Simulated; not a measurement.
A first try at a short molecular-dynamics run of C2H2OTe, SMILES [TeH]C1=CO1, using the program through its Python package.

`md_c2h2ote.py`:
```python
# -*- coding: utf-8 -*-
"""Molecular dynamics of one C2H2OTe molecule."""

import dft
import numpy as np

BASIS = "def2-SVP"
FUNCTIONAL = "HF"
N_STEPS = 20
TEMPERATURE_K = 500


def main():
    mol = (
        dft.Crystal.molecule()
        .atom("Te", (-1.3851, -0.2802, -1.547))
        .atom("C", (-0.3308, -0.0337, 0.2297))
        .atom("C", (0.7013, -0.3795, 0.9831))
        .atom("O", (-0.0848, 0.5634, 1.4584))
        .atom("H", (-0.4892, 1.0186, -2.3075))
        .atom("H", (1.6306, -0.9526, 1.1371))
    )

    setup = mol
    setup = setup.basis(gaussian=BASIS)
    setup = setup.functional(FUNCTIONAL)
    symbols = [site.symbol for site in mol.cartesian_sites]
    start = np.array([site.position_ang for site in mol.cartesian_sites], dtype=float)
    report = setup.relax(force_tolerance=0.02, max_steps=30).run(threads=1).report
    end = np.array(report["positions_ang"])
    minimum = dft.Crystal.molecule()
    for symbol, place in zip(symbols, end):
        minimum = minimum.atom(symbol, place.tolist())

    # dynamics from the relaxed geometry
    setup = (
        minimum.calculation()
        .basis(gaussian=BASIS)
        .functional(FUNCTIONAL)
        .md("nve", timestep=0.5, steps=N_STEPS, temperature=TEMPERATURE_K, initial_velocities="maxwell_boltzmann", seed=28)
    )
    frames = []
    done = setup.session().plan().execute(on_event=lambda e: frames.append(e["data"]) if e["event"] == "md_step" else None)
    print("t (fs)   E_pot (eV)      E_kin (eV)   T (K)   d(0-1) (A)")
    for f in frames[::2]:
        xyz = np.array(f["positions_ang"])
        print(f"{f['time_fs']:6.2f} {f['lagrangian_ev']:14.5f} {f['e_kin_ev']:10.5f} {f['temperature_k']:8.1f} {np.linalg.norm(xyz[0] - xyz[1]):9.4f}")
    kept = np.array([f["conserved_ev"] for f in frames])
    print(f"conserved energy moves by at most {1000 * np.ptp(kept):.3f} meV")


if __name__ == "__main__":
    main()
```

Output of `python md_c2h2ote.py`:
```text
Traceback (most recent call last):
  File "md_c2h2ote.py", line 53, in <module>
    main()
    ~~~~^^
  File "md_c2h2ote.py", line 25, in main
    setup = setup.basis(gaussian=BASIS)
            ^^^^^^^^^^^
AttributeError: 'Crystal' object has no attribute 'basis'
```

Why does it end like this?

The fault: settings are called on the crystal, without .calculation(). The cap on steps that the faulty run carried goes too. The correction:

```diff
--- before
+++ after
@@ -23,3 +23,3 @@
 
-    setup = mol
+    setup = mol.calculation()
     setup = setup.basis(gaussian=BASIS)
@@ -28,3 +28,3 @@
     start = np.array([site.position_ang for site in mol.cartesian_sites], dtype=float)
-    report = setup.relax(force_tolerance=0.02, max_steps=30).run(threads=1).report
+    report = setup.relax(force_tolerance=0.02).run(threads=1).report
     end = np.array(report["positions_ang"])
```

The mended script runs so:

Output of `python md_c2h2ote.py`:
```text
t (fs)   E_pot (eV)      E_kin (eV)   T (K)   d(0-1) (A)
  0.00   -11386.49886    0.25852    500.0    2.0514
  1.00   -11386.48841    0.24814    479.9    2.0461
  2.00   -11386.46058    0.22045    426.4    2.0416
  3.00   -11386.42378    0.18378    355.5    2.0384
  4.00   -11386.38661    0.14672    283.8    2.0369
  5.00   -11386.35577    0.11593    224.2    2.0372
  6.00   -11386.33490    0.09506    183.9    2.0392
  7.00   -11386.32361    0.08370    161.9    2.0427
  8.00   -11386.31784    0.07785    150.6    2.0471
  9.00   -11386.31280    0.07278    140.8    2.0518
 10.00   -11386.30719    0.06725    130.1    2.0561
conserved energy moves by at most 0.512 meV
```

Reading the output:
- Total energies depend on the basis set; only differences at equal settings carry meaning.
- The trajectory is only some femtoseconds long, so its temperature is not equilibrated; where the script doesn't relax first, it starts from a rough generated geometry.
- def2 sets replace the cores of elements past krypton by effective core potentials.
- The temperature counts the internal degrees of freedom alone.
- Timing: 49 s on 1 thread of Arm Neoverse V2, on a shared host, peak memory 0.23 GiB.

(A comment or docstring line of the script was reworded after the run, the code is as it ran; lines on the test bed's own set-up are left out of the output.)
